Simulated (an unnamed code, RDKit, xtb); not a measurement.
# C5H6N2S: which of the isomers drawn lies lowest?, part 2 of 2

Which of a sample of isomers of C5H6N2S is the most stable in the gas at 298.15 K, and what are its properties? The sample is small against all isomers, and the most stable one of this formula need not be in it.

xtb, the unnamed code and PySCF; isolated molecules. The steps go on from the part before.

**7. Are they minima? Harmonic frequencies**

The lowest few in one piece go on as finalists. In this search the thermal terms come from GFN2-xTB at its own nearest minimum. The first, c326a:

Input file start.xyz:

```xyz
14
c326a
C     -1.901330    -0.531266    -1.096927
C     -0.979418     0.520546    -1.307582
C      0.172384     0.058281     0.625479
C     -0.683125    -1.015992     0.936460
C     -1.732842    -1.311499     0.059744
N     -2.946081    -0.744258    -1.968602
N      0.014661     0.794608    -0.471645
S     -0.485507    -2.008394     2.385855
H     -3.384311    -1.657223    -1.953846
H     -2.851993    -0.349406    -2.896738
H     -1.074565     1.155134    -2.200139
H      1.006821     0.318165     1.289936
H      0.602635    -1.357982     2.852611
H     -2.419864    -2.137882     0.270607
```

Launch:

```
$ xtb start.xyz --gfn 2 --ohess tight
```

Standard output (excerpt; [...] marks lines left out):

```text
* xtb version 6.7.1
[...]
          :  # basis functions                  44          :
[...]
          :  # electrons                        42          :
[...]
          :  Hamiltonian                  GFN2-xTB          :
[...]
          :  net charge                          0          :
          :  unpaired electrons                  0          :
[...]
   *** convergence criteria satisfied after 12 iterations ***
[...]
   *** GEOMETRY OPTIMIZATION CONVERGED AFTER 7 ITERATIONS ***
[...]
   *** convergence criteria satisfied after 3 iterations ***
[...]
         ::                     SUMMARY                     ::
         :::::::::::::::::::::::::::::::::::::::::::::::::::::
         :: total energy             -22.841076158833 Eh    ::
         :: gradient norm              0.000248429527 Eh/a0 ::
         :: HOMO-LUMO gap              3.407588981453 eV    ::
         ::.................................................::
         :: SCC energy               -23.165737670712 Eh    ::
         :: -> isotropic ES            0.017849424938 Eh    ::
         :: -> anisotropic ES          0.003297005011 Eh    ::
         :: -> anisotropic XC          0.016775773096 Eh    ::
         :: -> dispersion             -0.011960133177 Eh    ::
         :: repulsion energy           0.324661511878 Eh    ::
         :: add. restraining           0.000000000000 Eh    ::
         :: total charge              -0.000000000000 e     ::
         :::::::::::::::::::::::::::::::::::::::::::::::::::::
[...]
        21        2.0000           -0.3700546             -10.0697 (HOMO)
        22                         -0.2448280              -6.6621 (LUMO)
[...]
molecular dipole:
                 x           y           z       tot (Debye)
 q only:       -0.433      -0.138      -0.643
   full:       -0.554      -0.370      -0.849       2.744
molecular quadrupole (traceless):
[...]
          | TOTAL ENERGY              -22.841076158835 Eh   |
          | TOTAL ENTHALPY            -22.732447494772 Eh   |
          | TOTAL FREE ENERGY         -22.773000850691 Eh   |
          | GRADIENT NORM               0.000248575593 Eh/α |
[...]
```

**8. Zero-point energy and free-energy terms**

As xtb prints them, at 298.15 K, with its own treatment of low modes:

```tsv
label	SMILES	spin	lowest mode (cm⁻¹)	zero-point (kcal/mol)	G − E (kcal/mol)
c326a	Nc1cncc(S)c1	singlet	164	62.8	42.7
c771a	N=Cc1ccc(N)s1	singlet	95	63.7	43.4
c318b	C=Cc1cnsc1N	singlet	100	63.9	43.7
```

**9. Energies at the top level**

Single points at CCSD(T)/def2-SVP + MP2/def2-TZVPP - MP2/def2-SVP on the refined geometries decide the order.

c326a, CCSD(T)/def2-SVP:

Input file input.yaml:

```yaml
crystal:
  periodic: [false, false, false]
  atoms:
    - {symbol: C, position_ang: [-1.901330, -0.531266, -1.096927]}
    - {symbol: C, position_ang: [-0.979418, 0.520546, -1.307582]}
    - {symbol: C, position_ang: [0.172384, 0.058281, 0.625479]}
    - {symbol: C, position_ang: [-0.683125, -1.015992, 0.936460]}
    - {symbol: C, position_ang: [-1.732842, -1.311499, 0.059744]}
    - {symbol: N, position_ang: [-2.946081, -0.744258, -1.968602]}
    - {symbol: "N", position_ang: [0.014661, 0.794608, -0.471645]}
    - {symbol: S, position_ang: [-0.485507, -2.008394, 2.385855]}
    - {symbol: H, position_ang: [-3.384311, -1.657223, -1.953846]}
    - {symbol: H, position_ang: [-2.851993, -0.349406, -2.896738]}
    - {symbol: H, position_ang: [-1.074565, 1.155134, -2.200139]}
    - {symbol: H, position_ang: [1.006821, 0.318165, 1.289936]}
    - {symbol: H, position_ang: [0.602635, -1.357982, 2.852611]}
    - {symbol: H, position_ang: [-2.419864, -2.137882, 0.270607]}
basis:
  gaussian:
    orbitals: def2-SVP
correlation:
  method: ccsd_t
  frozen_orbitals: {"N": 1, S: 5, C: 1, H: 0}
```

Launch:

```
$ dft run input.yaml --threads 4 --pin off --max-ram 7830MiB --events-out events.jsonl --progress --plain --runs-dir runs
```

Standard output (excerpt; [...] marks lines left out):

```text
Warning: RAYON_NUM_THREADS=4 ignored (pool sized by the plan → 4); use --threads N
Functional definition: HF
  name "HF"
[...]
1490 factors; integrals over basis functions are off by at most 1.3e-3 eV
[...]
mean field -19017.98868313 eV, -698.8981932492 hartree, gradient 1.6e-6 eV, S^2 0.000000; 0 other end points of the search recorded, 0 dependent functions left out; unrestricted orbitals would lower it
12 core orbitals not correlated: weight in the atoms' cores, before any rotation towards them, 1.000 or more for the frozen orbitals, at most 0.000 for the correlated occupied ones
reference -19017.98868313 eV, -698.8981932492 hartree; 21, 21 occupied and 113, 113 virtual orbitals, 1490 factors
second order -30.22182501 eV of doubles, -0.00000000 eV of singles
cycle   1  -30.38690357 eV  change   -1.7e-1 eV  update   1.4e-1
[...]
cycle   9  -31.46128498 eV  change    8.5e-7 eV  update   5.1e-5
perturbative correction -1.33537696 eV, -0.0490741980 hartree
Total energy: -19050.78534507 eV, -700.1034483452 hartree
```

Run time: 31 s. Hardware: 4 threads of Arm Neoverse V1, shared host; peak memory 1.3 GiB.

**10. c326a at MP2/def2-TZVPP**

Changes to input.yaml since step 9:

```diff
@@ -18,6 +18,4 @@
 basis:
-  gaussian:
-    orbitals: def2-SVP
-correlation:
-  method: ccsd_t
-  frozen_orbitals: {"N": 1, S: 5, C: 1, H: 0}
+  gaussian: {orbitals: def2-TZVPP}
+total_charge: 0
+correlation: {method: mp2, frozen_orbitals: {"N": 1, S: 5, C: 1, H: 0}}
```

Launch:

```
$ dft run input.yaml --threads 4 --pin off --max-ram 7830MiB --events-out events.jsonl --progress --plain --runs-dir runs
```

Standard output:

```text
Warning: RAYON_NUM_THREADS=4 ignored (pool sized by the plan → 4); use --threads N
[... 2 set-up lines as earlier in the session ...]
  exchange = exact_x
  correlation = 0
2073 factors; integrals over basis functions are off by at most 1.2e-3 eV
mean field evaluation 1: about -19025.2215 eV, gradient 4.2e1 eV
mean field evaluation 2: about -19025.7219 eV, gradient 4.2e1 eV
mean field evaluation 4: about -19030.8034 eV, gradient 5.8e0 eV
mean field evaluation 8: about -19030.9202 eV, gradient 5.3e-1 eV
mean field evaluation 16: about -19030.9220 eV, gradient 2.6e-6 eV
mean field -19030.92199149 eV, -699.3734835650 hartree, gradient 2.6e-6 eV, S^2 0.000000; 0 other end points of the search recorded, 0 dependent functions left out; unrestricted orbitals would lower it
12 core orbitals not correlated: weight in the atoms' cores, before any rotation towards them, 1.000 or more for the frozen orbitals, at most 0.000 for the correlated occupied ones
reference -19030.92199149 eV, -699.3734835650 hartree; 21, 21 occupied and 310, 310 virtual orbitals, 2073 factors
second order -37.32298408 eV of doubles, -0.00000000 eV of singles
Total energy: -19068.24497557 eV, -700.7450779317 hartree
```

Wall time 11 s (4 threads of Arm Neoverse V1, shared host); peak memory 1.2 GiB.

**11. c771a at CCSD(T)/def2-SVP**

Input file input.yaml:

```yaml
basis:
  gaussian: {orbitals: def2-SVP}
crystal:
  periodic: [false, false, false]
  atoms:
    - symbol: C
      position_ang: [1.205620, -0.917612, 0.037655]
    - symbol: C
      position_ang: [-0.094745, -0.605385, 0.596028]
    - symbol: C
      position_ang: [-0.931643, 0.460420, 0.318935]
    - symbol: C
      position_ang: [-2.139595, 0.447050, 1.051290]
    - symbol: C
      position_ang: [-2.235709, -0.644606, 1.907198]
    - symbol: N
      position_ang: [1.755374, -0.171701, -0.850992]
    - symbol: "N"
      position_ang: [-3.238583, -0.932668, 2.804530]
    - symbol: S
      position_ang: [-0.821843, -1.650370, 1.804538]
    - symbol: H
      position_ang: [2.665687, -0.561693, -1.112852]
    - symbol: H
      position_ang: [1.675714, -1.840557, 0.439101]
    - symbol: H
      position_ang: [-0.647203, 1.219569, -0.412231]
    - symbol: H
      position_ang: [-2.924316, 1.202507, 0.969487]
    - symbol: H
      position_ang: [-3.344125, -1.903841, 3.076195]
    - symbol: H
      position_ang: [-4.125337, -0.478257, 2.614661]
correlation: {method: ccsd_t, frozen_orbitals: {"N": 1, S: 5, C: 1, H: 0}}
```

Launch:

```
$ dft run input.yaml --threads 4 --pin off --max-ram 7830MiB --events-out events.jsonl --progress --plain --runs-dir runs
```

Standard output (excerpt; [...] marks lines left out):

```text
Warning: RAYON_NUM_THREADS=4 ignored (pool sized by the plan → 4); use --threads N
[... 2 set-up lines as earlier in the session ...]
[...]
1486 factors; integrals over basis functions are off by at most 1.4e-3 eV
[...]
mean field -19017.14375253 eV, -698.8671426224 hartree, gradient 1.7e-6 eV, S^2 0.000000; 1 other end points of the search recorded, 0 dependent functions left out; unrestricted orbitals would lower it
12 core orbitals not correlated: weight in the atoms' cores, before any rotation towards them, 1.000 or more for the frozen orbitals, at most 0.000 for the correlated occupied ones
reference -19017.14375253 eV, -698.8671426224 hartree; 21, 21 occupied and 113, 113 virtual orbitals, 1486 factors
second order -30.36932583 eV of doubles, -0.00000000 eV of singles
cycle   1  -30.53672254 eV  change   -1.7e-1 eV  update   1.4e-1
[...]
cycle  12  -31.62730650 eV  change   -2.4e-5 eV  update   1.1e-5
perturbative correction -1.35439207 eV, -0.0497729904 hartree
Total energy: -19050.12545110 eV, -700.0791976892 hartree
```

Wall time 34 s (4 threads of Arm Neoverse V1, shared host); peak memory 1.3 GiB.

For c326a, c771a, c318b the log finds that unrestricted Hartree-Fock orbitals lie lower, a sign to watch the closed-shell reference there.

**12. Putting it together**

Energies in kcal/mol from c326a; G adds the thermal terms to the CCSD(T)/def2-SVP + MP2/def2-TZVPP - MP2/def2-SVP energy. The columns left of the relaxed level are at the tight-binding geometries.

```tsv
label	SMILES	spin	GFN2-xTB	HF/STO-3G	r2SCAN-D4/def2-SVP	r2SCAN-D4/def2-SVP, relaxed	HF/def2-SVP	MP2/def2-SVP	CCSD(T)/def2-SVP + MP2/def2-TZVPP - MP2/def2-SVP	G	share at equilibrium	T1
c326a	Nc1cncc(S)c1	singlet	0.0	0.0	0.0	0.0	0.0	0.0	0.0	0.0	100.0 %	0.012
c771a	N=Cc1ccc(N)s1	singlet	24.0	23.8	15.9	15.5	19.5	16.1	11.7	12.4	< 0.1 %	0.014
c318b	C=Cc1cnsc1N	singlet	19.2	24.3	22.3	21.4	26.9	22.3	14.5	15.4	< 0.1 %	0.015
```

Lowest found: c326a, `Nc1cncc(S)c1`, a singlet. Bond lengths: C1–C2 1.414 Å, C3–C4 1.408 Å, C1–C5 1.405 Å, C4–C5 1.399 Å, C1–N6 1.377 Å, C2–N7 1.327 Å, C3–N7 1.331 Å, C4–S8 1.768 Å, N6–H9 1.013 Å, N6–H10 1.013 Å, C2–H11 1.099 Å, C3–H12 1.098 Å, S8–H13 1.351 Å, C5–H14 1.095 Å. Some angles: C1–C2–N7 123.2°, C2–C1–C5 117.2°, C2–C1–N6 121.0°, C5–C1–N6 121.7°, C3–C4–C5 118.6°, C3–C4–S8 122.8°, C5–C4–S8 118.6°, C4–C3–N7 122.2°, C1–C5–C4 119.2°, C2–N7–C3 119.6°.

```xyz
14

C    -1.9013   -0.5313   -1.0969
C    -0.9794    0.5205   -1.3076
C     0.1724    0.0583    0.6255
C    -0.6831   -1.0160    0.9365
C    -1.7328   -1.3115    0.0597
N    -2.9461   -0.7443   -1.9686
N     0.0147    0.7946   -0.4716
S    -0.4855   -2.0084    2.3859
H    -3.3843   -1.6572   -1.9538
H    -2.8520   -0.3494   -2.8967
H    -1.0746    1.1551   -2.2001
H     1.0068    0.3182    1.2899
H     0.6026   -1.3580    2.8526
H    -2.4199   -2.1379    0.2706
```

**13. Summary of results**

What follows sums up all 2 parts.

| quantity | value |
| --- | --- |
| lowest structure found | Nc1cncc(S)c1, singlet |
| next finalist | N=Cc1ccc(N)s1, singlet, 12.4 kcal/mol higher in G |
| share at equilibrium, among the finalists | 100.0 % |
| funnel | 26 starts, 25 minima at GFN2-xTB, 18 screening runs, 3 relaxed, 3 ranked |

In words: The search ends on `Nc1cncc(S)c1`. The margin of 12.4 kcal/mol over the next finalist is beyond the usual error of the last level; it says nothing of structures that weren't ranked. GFN2-xTB, HF/STO-3G, r2SCAN-D4/def2-SVP, r2SCAN-D4/def2-SVP, relaxed, HF/def2-SVP and MP2/def2-SVP already put its bonding pattern lowest among the structures in one piece. 2 minima inside the window were never screened. The search is not exhaustive (a finite list of starts, one conformer a finalist), so a lower isomer can't be ruled out. Only 14 drawn patterns were tried, so whole families of isomers are missing, and the result ranks this sample alone. The lowest isomer need not be the one that is made and kept in a bottle, which depends on barriers.
